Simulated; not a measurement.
# Li2B: one candidate of a structure search, part 2 of 3

The task: take a trial cell of Li2B to zero force and stress.

DFT PBE, scalar-relativistic, plane waves, PAW. Earlier steps stand in the parts before.

## Step 3: Coarse relaxation

input.yaml

```yaml
crystal:
  lattice:
    - [3.57417149, 0.0, 0.0]
    - [0.0, 3.57417149, 0.0]
    - [0.0, 0.0, 2.69479471]
  atoms:
    - { symbol: Li, position: [0.5, 0.0, 0.0] }
    - { symbol: Li, position: [0.0, 0.5, 0.0] }
    - { symbol: B, position: [0.0, 0.0, 0.5] }
basis:
  ecutwfc: 420
kpoints:
  mp_grid: { grid: [6, 6, 6] }
hamiltonian:
  xc: pbe
scf:
  occupations: { method: gaussian, width: 0.1 }
  lower_state_search: "off"
output:
  forces: true
  stress: true
  eigenvalues: true
relax:
  adjacent_minimum: "off"
  f_tol: 0.04
  max_steps: 70
  cell: { stress_tol: 0.4 }
```

Run with:

```console
$ dft run input.yaml --threads 1 --pin off --max-ram 2560MiB --backend cpu --events-out ev --progress --plain --runs-dir out
```

Log:

```text
Warning: RAYON_NUM_THREADS=1 ignored (pool sized by the plan → 1); use --threads N
Engine: dft, aarch64-unknown-linux-gnu
Pseudopotentials: kind: paw
Pseudopotential: Li, paw, valence charge 3, recommended cutoff 420 eV (normal), Li.paw
Pseudopotential: B, paw, valence charge 3, recommended cutoff 420 eV (normal), B.paw
Functional definition: PBE
  parameter kappa = 0.804
  parameter beta = 0.06672455060314922
  exchange = pbe_x(kappa = kappa, mu = beta*pi^2/3)
  correlation = pbe_c(beta = beta)
Crystal: 3 atoms, lattice volume = 34.425 Å³
Basis set: ecut = 420 eV, 653 PW (Γ), exchange–correlation on 48×48×40 points (8 copies of the dense FFT grid, shifted against one another)
Bands: 9, of which v1, the nominal top of the filled ones, is band 5 counted from 1 (4 counted from 0)
Symmetry: 16 space group operations
Space group: P4/mmm (ITA 123), of the structure as read, at distance tolerance 3.3e-5 Å
k-points: 40 of 216
Non-local potential: Li, projectors of the file, l = 0: 3, l = 1: 2, l = 2: 1
Non-local potential: B, projectors of the file, l = 0: 2, l = 1: 2, l = 2: 1
PAW form: soft (Blöchl's): semilocal exchange-correlation on the pseudo side does not see the compensation charge
PAW one-centre angular grid: Li, 110 points (default); XC on 64 Gauss nodes
PAW one-centre angular grid: B, 110 points (default); XC on 64 Gauss nodes
Initial density: superposition of atomic densities (neutral atoms: chi_scale 0, normalization atom), corrected by the library's trained network
Initial wavefunctions: pseudopotential atomic-orbital guess
Functional: x = pbe(κ = 0.804, μ = 0.2195149727645171), c = pbe(β = 0.06672455060314922)
SCF iter   1: F=—  HF=-563.227261 eV  |F-HF|=—  |Δ(HF+E_count)|=         —  Δρ=4.35e-3  dr2=4.96e-3  ethr=1.77e-3  ⟨swp⟩=4.5  Hψ=2125  notcnv=0
preconditioner: auto → none  [metal: Δε(μ)=0.017 eV  Ē_g=8.972 eV  σ=0.100 eV  W_gap=0.09  n_scr=4 (ndim 8)  ℏωp=14.2 eV  f_vac=0.000  D(μ)=2.33/eV (n_scr^D=26)  sad-step TF]
SCF iter   2: F=—  HF=-563.226724 eV  |F-HF|=—  |Δ(HF+E_count)|=   5.37e-4  Δρ=2.44e-3  dr2=1.65e-3  ethr=5.52e-5  ⟨swp⟩=1.0  Hψ=680  notcnv=0
SCF iter   3: F=—  HF=-563.226528 eV  |F-HF|=—  |Δ(HF+E_count)|=   1.96e-4  Δρ=1.69e-4  dr2=8.70e-6  ethr=1.84e-5  ⟨swp⟩=2.1  Hψ=430  notcnv=0
SCF iter   4: F=—  HF=-563.226490 eV  |F-HF|=—  |Δ(HF+E_count)|=   3.80e-5  Δρ=6.95e-5  dr2=3.52e-6  ethr=9.67e-8  ⟨swp⟩=2.0  Hψ=451  notcnv=0
iter 5 did not close the SCF: its close was put off for the readings that it lacked (scf_convergence_deferred on its scf_iter line)
SCF iter   5: F=-563.226489 eV  HF=-563.226489 eV  |F-HF|=6.59e-9  |Δ(HF+E_count)|=   7.54e-7  Δρ=4.32e-6  dr2=5.96e-9  ethr=3.91e-8  ⟨swp⟩=2.0  Hψ=436  notcnv=0
SCF iter   6: F=-563.226489 eV  HF=-563.226489 eV  |F-HF|=2.94e-10  |Δ(HF+E_count)|=   8.30e-9  Δρ=1.07e-6  dr2=2.48e-10  ethr=6.63e-11  ⟨swp⟩=2.3  Hψ=1122  notcnv=0
SCF 1 converged in 6 iterations: F = -563.226489 eV  dr2 = 2.48e-10
relax step   1: F+E_penalty+E_count = -563.22648935 eV  Δ(F+E_penalty+E_count) = +0.000e0 eV  max|allowed force component| = 2.334e-30 eV/Å  Δτ_max = 0.0000 Å  P = +4.308 GPa  Ω = 34.425 Å³  (6 SCF iters, dr2 threshold 1.00e-7 eV, accepted)
Crystal: 3 atoms, lattice volume = 36.090 Å³
Basis set: ecut = 420 eV, 721 PW (Γ), exchange–correlation on 48×48×40 points (8 copies of the dense FFT grid, shifted against one another)
Initial density: handed on by an earlier stage of this run
Initial wavefunctions: those handed on with the density
iter 1 solved again at ethr=3.44e-4 eV; its pass at ethr=3.10e-3 eV (dr2=3.10e-2 eV) is discarded
SCF iter   1: F=—  HF=-563.445093 eV  |F-HF|=—  |Δ(HF+E_count)|=         —  Δρ=9.01e-3  dr2=3.09e-2  ethr=3.44e-4  ⟨swp⟩=1.0  Hψ=2996  notcnv=0
preconditioner: auto → none  [metal: Δε(μ)=0.093 eV  Ē_g=8.760 eV  σ=0.100 eV  W_gap=0.48  n_scr=4 (ndim 8)  ℏωp=13.8 eV  f_vac=0.000  D(μ)=1.23/eV (n_scr^D=10)]
SCF iter   2: F=—  HF=-563.437522 eV  |F-HF|=—  |Δ(HF+E_count)|=   7.57e-3  Δρ=3.54e-3  dr2=2.97e-3  ethr=3.43e-4  ⟨swp⟩=2.1  Hψ=462  notcnv=0
SCF iter   3: F=—  HF=-563.437381 eV  |F-HF|=—  |Δ(HF+E_count)|=   1.40e-4  Δρ=1.19e-3  dr2=3.29e-4  ethr=3.30e-5  ⟨swp⟩=1.9  Hψ=437  notcnv=0
SCF iter   4: F=—  HF=-563.437426 eV  |F-HF|=—  |Δ(HF+E_count)|=   4.52e-5  Δρ=1.97e-4  dr2=1.20e-5  ethr=3.66e-6  ⟨swp⟩=1.8  Hψ=432  notcnv=0
SCF iter   5: F=—  HF=-563.437435 eV  |F-HF|=—  |Δ(HF+E_count)|=   8.51e-6  Δρ=9.42e-6  dr2=2.62e-8  ethr=3.33e-9  ⟨swp⟩=3.9  Hψ=1942  notcnv=0
SCF iter   6: F=-563.437435 eV  HF=-563.437435 eV  |F-HF|=3.48e-9  |Δ(HF+E_count)|=   2.74e-8  Δρ=3.43e-6  dr2=3.83e-9  ethr=2.91e-10  ⟨swp⟩=1.6  Hψ=1125  notcnv=0
SCF 2 converged in 6 iterations: F = -563.437435 eV  dr2 = 3.83e-9
relax step   2: F+E_penalty+E_count = -563.43743495 eV  Δ(F+E_penalty+E_count) = -2.109e-1 eV  max|allowed force component| = 1.354e-29 eV/Å  Δτ_max = 0.0000 Å  P = +1.085 GPa  Ω = 36.090 Å³  energy of the carried Pulay correction = -5.590e-4 eV  (6 SCF iters, dr2 threshold 3.00e-7 eV, accepted)
Crystal: 3 atoms, lattice volume = 36.741 Å³
Basis set: ecut = 420 eV, 705 PW (Γ), exchange–correlation on 48×48×40 points (8 copies of the dense FFT grid, shifted against one another)
iter 1 solved again at ethr=3.21e-5 eV; its pass at ethr=3.10e-3 eV (dr2=2.89e-3 eV) is discarded
SCF iter   1: F=—  HF=-563.688705 eV  |F-HF|=—  |Δ(HF+E_count)|=         —  Δρ=3.33e-3  dr2=2.86e-3  ethr=3.21e-5  ⟨swp⟩=2.1  Hψ=3246  notcnv=0
preconditioner: auto → none  [metal: Δε(μ)=0.055 eV  Ē_g=8.787 eV  σ=0.100 eV  W_gap=0.30  n_scr=4 (ndim 8)  ℏωp=13.7 eV  f_vac=0.000  D(μ)=1.79/eV (n_scr^D=10)]
SCF iter   2: F=—  HF=-563.689189 eV  |F-HF|=—  |Δ(HF+E_count)|=   4.84e-4  Δρ=1.63e-3  dr2=6.91e-4  ethr=3.18e-5  ⟨swp⟩=1.0  Hψ=360  notcnv=0
SCF iter   3: F=—  HF=-563.689475 eV  |F-HF|=—  |Δ(HF+E_count)|=   2.86e-4  Δρ=1.76e-4  dr2=2.07e-5  ethr=7.68e-6  ⟨swp⟩=1.9  Hψ=430  notcnv=0
SCF iter   4: F=—  HF=-563.689569 eV  |F-HF|=—  |Δ(HF+E_count)|=   9.32e-5  Δρ=4.79e-5  dr2=1.51e-6  ethr=2.30e-7  ⟨swp⟩=2.0  Hψ=459  notcnv=0
SCF iter   5: F=-563.689569 eV  HF=-563.689569 eV  |F-HF|=3.05e-9  |Δ(HF+E_count)|=   2.37e-8  Δρ=7.99e-6  dr2=3.65e-8  ethr=3.33e-9  ⟨swp⟩=6.2  Hψ=1957  notcnv=0
SCF 3 converged in 5 iterations: F = -563.689569 eV  dr2 = 3.65e-8
relax step   3: F+E_penalty+E_count = -563.68956858 eV  Δ(F+E_penalty+E_count) = -2.521e-1 eV  max|allowed force component| = 4.971e-31 eV/Å  Δτ_max = 0.0000 Å  P = -0.367 GPa  Ω = 36.741 Å³  energy of the carried Pulay correction = -7.798e-4 eV  (5 SCF iters, dr2 threshold 3.00e-7 eV, accepted)
Crystal: 3 atoms, lattice volume = 36.442 Å³
Basis set: ecut = 420 eV, 711 PW (Γ), exchange–correlation on 48×48×40 points (8 copies of the dense FFT grid, shifted against one another)
iter 1 solved again at ethr=5.85e-5 eV; its pass at ethr=3.10e-3 eV (dr2=5.27e-3 eV) is discarded
SCF iter   1: F=—  HF=-563.903043 eV  |F-HF|=—  |Δ(HF+E_count)|=         —  Δρ=2.46e-3  dr2=5.29e-3  ethr=5.85e-5  ⟨swp⟩=2.0  Hψ=3240  notcnv=0
preconditioner: auto → none  [metal: Δε(μ)=0.039 eV  Ē_g=8.963 eV  σ=0.100 eV  W_gap=0.21  n_scr=4 (ndim 8)  ℏωp=13.8 eV  f_vac=0.000  D(μ)=1.54/eV (n_scr^D=10)]
SCF iter   2: F=—  HF=-563.901850 eV  |F-HF|=—  |Δ(HF+E_count)|=   1.19e-3  Δρ=9.64e-4  dr2=2.67e-4  ethr=5.85e-5  ⟨swp⟩=2.1  Hψ=446  notcnv=0
SCF iter   3: F=—  HF=-563.902052 eV  |F-HF|=—  |Δ(HF+E_count)|=   2.02e-4  Δρ=4.55e-4  dr2=5.69e-5  ethr=2.96e-6  ⟨swp⟩=2.2  Hψ=457  notcnv=0
SCF iter   4: F=—  HF=-563.902089 eV  |F-HF|=—  |Δ(HF+E_count)|=   3.67e-5  Δρ=1.89e-4  dr2=1.03e-5  ethr=6.33e-7  ⟨swp⟩=1.4  Hψ=396  notcnv=0
SCF iter   5: F=—  HF=-563.902095 eV  |F-HF|=—  |Δ(HF+E_count)|=   6.28e-6  Δρ=3.92e-5  dr2=4.36e-7  ethr=1.14e-7  ⟨swp⟩=2.5  Hψ=496  notcnv=0
SCF iter   6: F=-563.902095 eV  HF=-563.902095 eV  |F-HF|=3.58e-9  |Δ(HF+E_count)|=   2.96e-7  Δρ=4.09e-6  dr2=4.71e-9  ethr=3.33e-9  ⟨swp⟩=6.0  Hψ=1934  notcnv=0
SCF 4 converged in 6 iterations: F = -563.902095 eV  dr2 = 4.71e-9
relax step   4: F+E_penalty+E_count = -563.90209549 eV  Δ(F+E_penalty+E_count) = -2.125e-1 eV  max|allowed force component| = 1.454e-30 eV/Å  Δτ_max = 0.0000 Å  P = -0.624 GPa  Ω = 36.442 Å³  energy of the carried Pulay correction = -6.988e-4 eV  (6 SCF iters, dr2 threshold 3.00e-7 eV, accepted)
Crystal: 3 atoms, lattice volume = 35.482 Å³
Basis set: ecut = 420 eV, 703 PW (Γ), exchange–correlation on 48×48×40 points (8 copies of the dense FFT grid, shifted against one another)
iter 1 solved again at ethr=7.78e-5 eV; its pass at ethr=3.10e-3 eV (dr2=7.00e-3 eV) is discarded
SCF iter   1: F=—  HF=-564.020772 eV  |F-HF|=—  |Δ(HF+E_count)|=         —  Δρ=3.28e-3  dr2=7.07e-3  ethr=7.78e-5  ⟨swp⟩=1.8  Hψ=3325  notcnv=0
preconditioner: auto → none  [metal: Δε(μ)=0.006 eV  Ē_g=9.201 eV  σ=0.100 eV  W_gap=0.03  n_scr=4 (ndim 8)  ℏωp=13.9 eV  f_vac=0.000  D(μ)=1.51/eV (n_scr^D=8)]
SCF iter   2: F=—  HF=-564.018969 eV  |F-HF|=—  |Δ(HF+E_count)|=   1.80e-3  Δρ=1.55e-3  dr2=9.02e-4  ethr=7.78e-5  ⟨swp⟩=2.0  Hψ=442  notcnv=0
SCF iter   3: F=—  HF=-564.018807 eV  |F-HF|=—  |Δ(HF+E_count)|=   1.62e-4  Δρ=7.36e-4  dr2=9.32e-5  ethr=1.00e-5  ⟨swp⟩=1.9  Hψ=422  notcnv=0
SCF iter   4: F=—  HF=-564.018944 eV  |F-HF|=—  |Δ(HF+E_count)|=   1.37e-4  Δρ=8.36e-5  dr2=7.60e-7  ethr=1.04e-6  ⟨swp⟩=2.1  Hψ=448  notcnv=0
SCF iter   5: F=-564.018945 eV  HF=-564.018945 eV  |F-HF|=1.55e-9  |Δ(HF+E_count)|=   1.09e-6  Δρ=5.26e-6  dr2=4.69e-9  ethr=3.33e-9  ⟨swp⟩=6.6  Hψ=2054  notcnv=0
SCF 5 converged in 5 iterations: F = -564.018945 eV  dr2 = 4.69e-9
relax step   5: F+E_penalty+E_count = -564.01894545 eV  Δ(F+E_penalty+E_count) = -1.168e-1 eV  max|allowed force component| = 1.483e-30 eV/Å  Δτ_max = 0.0000 Å  P = +0.209 GPa  Ω = 35.482 Å³  energy of the carried Pulay correction = -4.027e-4 eV  (5 SCF iters, dr2 threshold 3.00e-7 eV, accepted)
Crystal: 3 atoms, lattice volume = 35.224 Å³
iter 1 solved again at ethr=1.19e-5 eV; its pass at ethr=3.10e-3 eV (dr2=1.07e-3 eV) is discarded
SCF iter   1: F=—  HF=-564.034534 eV  |F-HF|=—  |Δ(HF+E_count)|=         —  Δρ=1.97e-3  dr2=1.10e-3  ethr=1.19e-5  ⟨swp⟩=2.1  Hψ=3363  notcnv=0
preconditioner: auto → none  [metal: Δε(μ)=0.029 eV  Ē_g=9.254 eV  σ=0.100 eV  W_gap=0.16  n_scr=4 (ndim 8)  ℏωp=14.0 eV  f_vac=0.000  D(μ)=1.29/eV (n_scr^D=8)]
SCF iter   2: F=—  HF=-564.034387 eV  |F-HF|=—  |Δ(HF+E_count)|=   1.47e-4  Δρ=9.11e-4  dr2=2.34e-4  ethr=1.19e-5  ⟨swp⟩=1.0  Hψ=363  notcnv=0
SCF iter   3: F=—  HF=-564.034483 eV  |F-HF|=—  |Δ(HF+E_count)|=   9.52e-5  Δρ=1.56e-4  dr2=1.89e-5  ethr=2.60e-6  ⟨swp⟩=2.4  Hψ=451  notcnv=0
SCF iter   4: F=—  HF=-564.034478 eV  |F-HF|=—  |Δ(HF+E_count)|=   4.48e-6  Δρ=4.71e-5  dr2=5.72e-7  ethr=2.10e-7  ⟨swp⟩=2.1  Hψ=440  notcnv=0
SCF iter   5: F=—  HF=-564.034478 eV  |F-HF|=—  |Δ(HF+E_count)|=   3.98e-7  Δρ=2.55e-5  dr2=3.59e-7  ethr=3.33e-9  ⟨swp⟩=6.7  Hψ=2017  notcnv=0
SCF iter   6: F=-564.034478 eV  HF=-564.034478 eV  |F-HF|=4.25e-8  |Δ(HF+E_count)|=   1.04e-7  Δρ=1.05e-5  dr2=6.05e-8  ethr=3.33e-9  ⟨swp⟩=4.0  Hψ=985  notcnv=0
SCF 6 converged in 6 iterations: F = -564.034478 eV  dr2 = 6.05e-8
relax step   6: F+E_penalty+E_count = -564.03447828 eV  Δ(F+E_penalty+E_count) = -1.553e-2 eV  max|allowed force component| = 8.677e-30 eV/Å  Δτ_max = 0.0000 Å  P = +0.380 GPa  Ω = 35.224 Å³  energy of the carried Pulay correction = -3.252e-4 eV  (6 SCF iters, dr2 threshold 3.00e-7 eV, accepted)
Crystal: 3 atoms, lattice volume = 35.457 Å³
iter 1 solved again at ethr=1.92e-6 eV; its pass at ethr=3.10e-3 eV (dr2=1.73e-4 eV) is discarded
SCF iter   1: F=—  HF=-564.034833 eV  |F-HF|=—  |Δ(HF+E_count)|=         —  Δρ=4.64e-4  dr2=1.80e-4  ethr=1.92e-6  ⟨swp⟩=2.2  Hψ=2989  notcnv=0
preconditioner: auto → none  [metal: Δε(μ)=0.100 eV  Ē_g=9.213 eV  σ=0.100 eV  W_gap=0.43  n_scr=4 (ndim 8)  ℏωp=13.9 eV  f_vac=0.000  D(μ)=1.35/eV (n_scr^D=8)]
SCF iter   2: F=—  HF=-564.034879 eV  |F-HF|=—  |Δ(HF+E_count)|=   4.67e-5  Δρ=1.84e-4  dr2=1.46e-5  ethr=1.92e-6  ⟨swp⟩=2.0  Hψ=444  notcnv=0
SCF iter   3: F=—  HF=-564.034875 eV  |F-HF|=—  |Δ(HF+E_count)|=   3.95e-6  Δρ=8.13e-5  dr2=1.13e-6  ethr=1.63e-7  ⟨swp⟩=2.0  Hψ=418  notcnv=0
SCF iter   4: F=-564.034875 eV  HF=-564.034875 eV  |F-HF|=2.47e-11  |Δ(HF+E_count)|=   4.35e-7  Δρ=6.17e-6  dr2=6.37e-9  ethr=3.33e-9  ⟨swp⟩=5.8  Hψ=1927  notcnv=0
SCF 7 converged in 4 iterations: F = -564.034875 eV  dr2 = 6.37e-9
relax step   7: F+E_penalty+E_count = -564.03487497 eV  Δ(F+E_penalty+E_count) = -3.967e-4 eV  max|allowed force component| = 4.437e-30 eV/Å  Δτ_max = 0.0000 Å  P = +0.064 GPa  Ω = 35.457 Å³  energy of the carried Pulay correction = -4.004e-4 eV  (4 SCF iters, dr2 threshold 3.00e-7 eV, accepted)
Basis set: ecut = 420 eV, 703 PW (Γ), exchange–correlation on 60×60×30 points (8 copies of the dense FFT grid, shifted against one another)
Initial wavefunctions: pseudopotential atomic-orbital guess (no wavefunctions were taken with the density)
iter 1 solved again at ethr=2.12e-7 eV; its pass at ethr=3.10e-3 eV (dr2=1.91e-5 eV) is discarded
SCF iter   1: F=—  HF=-564.041246 eV  |F-HF|=—  |Δ(HF+E_count)|=         —  Δρ=8.32e-4  dr2=1.89e-5  ethr=2.12e-7  ⟨swp⟩=3.2  Hψ=3131  notcnv=0
preconditioner: auto → none  [metal: Δε(μ)=0.091 eV  Ē_g=9.218 eV  σ=0.100 eV  W_gap=0.40  n_scr=4 (ndim 8)  ℏωp=13.9 eV  f_vac=0.000  D(μ)=1.37/eV (n_scr^D=8)]
SCF iter   2: F=—  HF=-564.042579 eV  |F-HF|=—  |Δ(HF+E_count)|=   1.33e-3  Δρ=4.24e-4  dr2=5.51e-6  ethr=2.10e-7  ⟨swp⟩=2.0  Hψ=464  notcnv=0
SCF iter   3: F=—  HF=-564.042889 eV  |F-HF|=—  |Δ(HF+E_count)|=   3.10e-4  Δρ=2.02e-4  dr2=7.90e-7  ethr=6.12e-8  ⟨swp⟩=2.1  Hψ=466  notcnv=0
SCF iter   4: F=—  HF=-564.042979 eV  |F-HF|=—  |Δ(HF+E_count)|=   9.01e-5  Δρ=7.34e-6  dr2=2.14e-8  ethr=8.78e-9  ⟨swp⟩=2.0  Hψ=545  notcnv=0
SCF iter   5: F=-564.042979 eV  HF=-564.042979 eV  |F-HF|=2.26e-9  |Δ(HF+E_count)|=   1.75e-8  Δρ=2.03e-6  dr2=4.75e-10  ethr=2.13e-11  ⟨swp⟩=2.8  Hψ=1198  notcnv=0
SCF 8 converged in 5 iterations: F = -564.042979 eV  dr2 = 4.75e-10
relax step   8: F+E_penalty+E_count = -564.04297920 eV  Δ(F+E_penalty+E_count) = -8.104e-3 eV  max|allowed force component| = 6.081e-30 eV/Å  Δτ_max = 0.0000 Å  P = +0.277 GPa  Ω = 35.457 Å³  stress off target by 4.63e-1 GPa  SCF on the basis re-selected at this cell (its energy is not comparable with the rows above)  (5 SCF iters)
basis re-selected at this cell: Δ(F+E_penalty+E_count) = -8.104e-3 eV, ΔP = +0.214 GPa vs the last step (what re-selecting the basis moved, of the pressure what is left beyond the Pulay correction that the steps carried, after the strain that the cell walked since its last selection, with what the two solves' SCF thresholds leave and, on support functions, any second-order correction that the steps lacked; it is no measure of the basis error at this ecutwfc). The dense FFT grid was sized anew with the basis: this SCF ran on 30×30×15 points, the steps before it on 24×24×20, so part of this shift can come from that change (see relax.cell in the input reference). This SCF's stress stands 4.63e-1 GPa from its target on what of the cell is left free (relax.cell.stress_tol is 4.00e-1 GPa) and its largest allowed force component is 6.08e-30 eV/Å (relax.f_tol is 4.00e-2 eV/Å): not within both, so this SCF does not close the relaxation
Crystal: 3 atoms, lattice volume = 35.650 Å³
iter 1 solved again at ethr=7.97e-7 eV; its pass at ethr=3.10e-3 eV (dr2=7.18e-5 eV) is discarded
SCF iter   1: F=—  HF=-564.043234 eV  |F-HF|=—  |Δ(HF+E_count)|=         —  Δρ=2.69e-4  dr2=6.89e-5  ethr=7.97e-7  ⟨swp⟩=2.6  Hψ=2713  notcnv=0
preconditioner: auto → none  [metal: Δε(μ)=0.114 eV  Ē_g=9.186 eV  σ=0.100 eV  W_gap=0.46  n_scr=4 (ndim 8)  ℏωp=13.9 eV  f_vac=0.000  D(μ)=1.33/eV (n_scr^D=8)]
SCF iter   2: F=—  HF=-564.043239 eV  |F-HF|=—  |Δ(HF+E_count)|=   4.30e-6  Δρ=8.62e-5  dr2=4.13e-6  ethr=7.65e-7  ⟨swp⟩=2.1  Hψ=440  notcnv=0
SCF iter   3: F=—  HF=-564.043237 eV  |F-HF|=—  |Δ(HF+E_count)|=   1.43e-6  Δρ=3.44e-5  dr2=4.07e-7  ethr=3.33e-9  ⟨swp⟩=5.1  Hψ=1712  notcnv=0
SCF iter   4: F=-564.043237 eV  HF=-564.043237 eV  |F-HF|=2.91e-9  |Δ(HF+E_count)|=   1.14e-7  Δρ=4.76e-6  dr2=5.90e-9  ethr=3.33e-9  ⟨swp⟩=4.7  Hψ=1622  notcnv=0
SCF 9 converged in 4 iterations: F = -564.043237 eV  dr2 = 5.90e-9
relax step   9: F+E_penalty+E_count = -564.04323713 eV  Δ(F+E_penalty+E_count) = -2.579e-4 eV  max|allowed force component| = 5.588e-31 eV/Å  Δτ_max = 0.0000 Å  P = +0.023 GPa  Ω = 35.650 Å³  energy of the carried Pulay correction = -6.869e-5 eV  (4 SCF iters, dr2 threshold 3.00e-7 eV, accepted)
iter 1 solved again at ethr=3.55e-9 eV; its pass at ethr=3.10e-3 eV (dr2=3.20e-7 eV) is discarded
SCF iter   1: F=—  HF=-564.043273 eV  |F-HF|=—  |Δ(HF+E_count)|=         —  Δρ=8.76e-6  dr2=8.16e-9  ethr=3.55e-9  ⟨swp⟩=3.1  Hψ=3218  notcnv=0
preconditioner: auto → none  [metal: Δε(μ)=0.109 eV  Ē_g=9.188 eV  σ=0.100 eV  W_gap=0.46  n_scr=4 (ndim 8)  ℏωp=13.9 eV  f_vac=0.000  D(μ)=1.34/eV (n_scr^D=8)]
SCF iter   2: F=—  HF=-564.043296 eV  |F-HF|=—  |Δ(HF+E_count)|=   2.34e-5  Δρ=4.51e-6  dr2=2.77e-9  ethr=9.07e-11  ⟨swp⟩=2.0  Hψ=545  notcnv=0
SCF iter   3: F=-564.043296 eV  HF=-564.043296 eV  |F-HF|=4.39e-10  |Δ(HF+E_count)|=   9.69e-9  Δρ=1.35e-6  dr2=5.12e-10  ethr=2.13e-11  ⟨swp⟩=4.1  Hψ=1032  notcnv=0
SCF 10 converged in 3 iterations: F = -564.043296 eV  dr2 = 5.12e-10
relax step  10: F+E_penalty+E_count = -564.04329646 eV  Δ(F+E_penalty+E_count) = -5.933e-5 eV  max|allowed force component| = 5.588e-31 eV/Å  Δτ_max = 0.0000 Å  P = +0.023 GPa  Ω = 35.650 Å³  stress off target by 3.84e-2 GPa  SCF on the basis re-selected at this cell (its energy is not comparable with the rows above)  (3 SCF iters)
basis re-selected at this cell: Δ(F+E_penalty+E_count) = -5.933e-5 eV, ΔP = -0.000 GPa vs the last step (what re-selecting the basis moved, of the pressure what is left beyond the Pulay correction that the steps carried, after the strain that the cell walked since its last selection, with what the two solves' SCF thresholds leave and, on support functions, any second-order correction that the steps lacked; it is no measure of the basis error at this ecutwfc). This SCF's stress stands 3.84e-2 GPa from its target on what of the cell is left free (relax.cell.stress_tol is 4.00e-1 GPa) and its largest allowed force component is 5.59e-31 eV/Å (relax.f_tol is 4.00e-2 eV/Å): within both
SCF converged after 3 iterations
Free energy (F): -564.043296 eV
Harris-Foulkes:  -564.043296 eV  (|F-HF|=4.39e-10)
Internal energy: -564.036593 eV  (E = F + TS)
E sigma→0 (E₀):  -564.039945 eV
Entropy (-TS):   -0.006703 eV (-2.234 meV/atom)
Fermi energy:    3.340110 eV
--- Per-component energies (eV) ---
  E_band       = -169.884228
  E_kinetic    = 87.828193
  E_local      = -285.830046  (includes V_loc(G=0)·N_el)
  E_nonlocal   = -53.445464
  E_hartree    = 86.612493
  E_xc         = -52.038829
  E_vxc        = -63.801932  (∫ρ·V_xc dr)
  E_paw        = -120.560647  (= ΣΔE_a)
  E_vpaw       = -27.859889  (= ΣTr[D̂ρ^β])
  E_aug_tail   = 0.000038  (compensation charges beyond the density's cutoff)
  E_ewald      = -226.602332
  E_smearing   = -0.006703  (= −TS)
  E_closure    = -0.000000  (closes the sum)
  Σ components = -564.043296   (vs F -564.043296, Δ=0.00e0)
--- Forces (eV/Å), atoms counted from 1 ---
  atom   1  Li    -0.00000000     0.00000000     0.00000000
  atom   2  Li     0.00000000     0.00000000     0.00000000
  atom   3  B      0.00000000    -0.00000000     0.00000000
  max |Σ_I F_I| component: 6.90e-31 eV/Å
--- Stress (GPa, compression-positive) ---
        0.038442       0.000000       0.000000
        0.000000       0.038442       0.000000
        0.000000       0.000000      -0.009187
  P = ⅓ Tr σ = 0.0226 GPa (0.226 kbar)
--- Band table (eV; the first three rows and the last of 40) ---
  k-point 0: bands = ["-42.3262", "-42.2965", "-5.1491", "1.0390", "1.0390", "4.7495", "10.5603", "10.5603", "10.5733"]
  k-point 1: bands = ["-42.2741", "-42.2465", "-4.4910", "1.8898", "1.8898", "5.3165", "10.2796", "11.3817", "11.3817"]
  k-point 2: bands = ["-42.1690", "-42.1457", "-2.5263", "4.3401", "4.3401", "4.7201", "8.7841", "9.5712", "13.1595"]
  k-point 39: bands = ["-42.1050", "-42.1050", "0.3513", "2.7937", "4.1708", "4.1708", "9.9496", "11.2142", "12.8535"]
--- Relaxed structure (8 steps of the walk, 8 accepted, 2 SCFs on fresh bases) ---
  F+E_penalty+E_count = -564.04329646 eV   max|allowed force component| = 5.588e-31 eV/Å   (the final SCF, on the basis selected at the relaxed cell)
  cell:  # Å, volume = 35.6498 Å³
    - [4.093391512191805, 2.4334451371001406e-33, 0.0]
    - [2.4334451371001406e-33, 4.093391512191805, 0.0]
    - [0.0, 0.0, 2.1276003651512116]
  atoms:
    - { symbol: Li, position: [0.5, 2.9248912993016125e-35, 0.0] }
    - { symbol: Li, position: [6.646124817423573e-35, 0.5, 0.0] }
    - { symbol: B, position: [-1.2629215805080421e-34, -2.4767295439963275e-35, 0.49999999999999994] }
```

Run time: 11 s. Hardware: 1 thread of Arm Neoverse V1, shared host; peak memory 0.28 GiB.

The steps of the relaxation:

```csv
step,energy from step 1 (eV/cell),largest force component (eV/Å),pressure (GPa),volume (Å³)
1,0.0000,0.0000,4.31,34.43
2,-0.2109,0.0000,1.08,36.09
3,-0.4631,0.0000,-0.37,36.74
4,-0.6756,0.0000,-0.62,36.44
5,-0.7925,0.0000,0.21,35.48
6,-0.8080,0.0000,0.38,35.22
7,-0.8084,0.0000,0.06,35.46
8,-0.8165,0.0000,0.28,35.46
9,-0.8167,0.0000,0.02,35.65
10,-0.8168,0.0000,0.02,35.65
```

Step 1 is the start. Steps 8, 10 each repeat the geometry before them on a plane-wave basis chosen anew, so the energy can jump there without any move.

|  | before | after | change |
| --- | --- | --- | --- |
| a (Å) | 3.574 | 4.093 | +14.5 % |
| b (Å) | 3.574 | 4.093 | +14.5 % |
| c (Å) | 2.695 | 2.128 | -21.0 % |
| volume (Å³/atom) | 11.48 | 11.88 | +3.6 % |
| shortest distance (Å) | 2.238 | 2.128 | -4.9 % |
| space group (0.01 Å) | P4/mmm | P4/mmm | same |

Forces and stress were held to the start's 16 operations: a distortion of lower symmetry was not tested.

(Continued in part 3 of 3.)
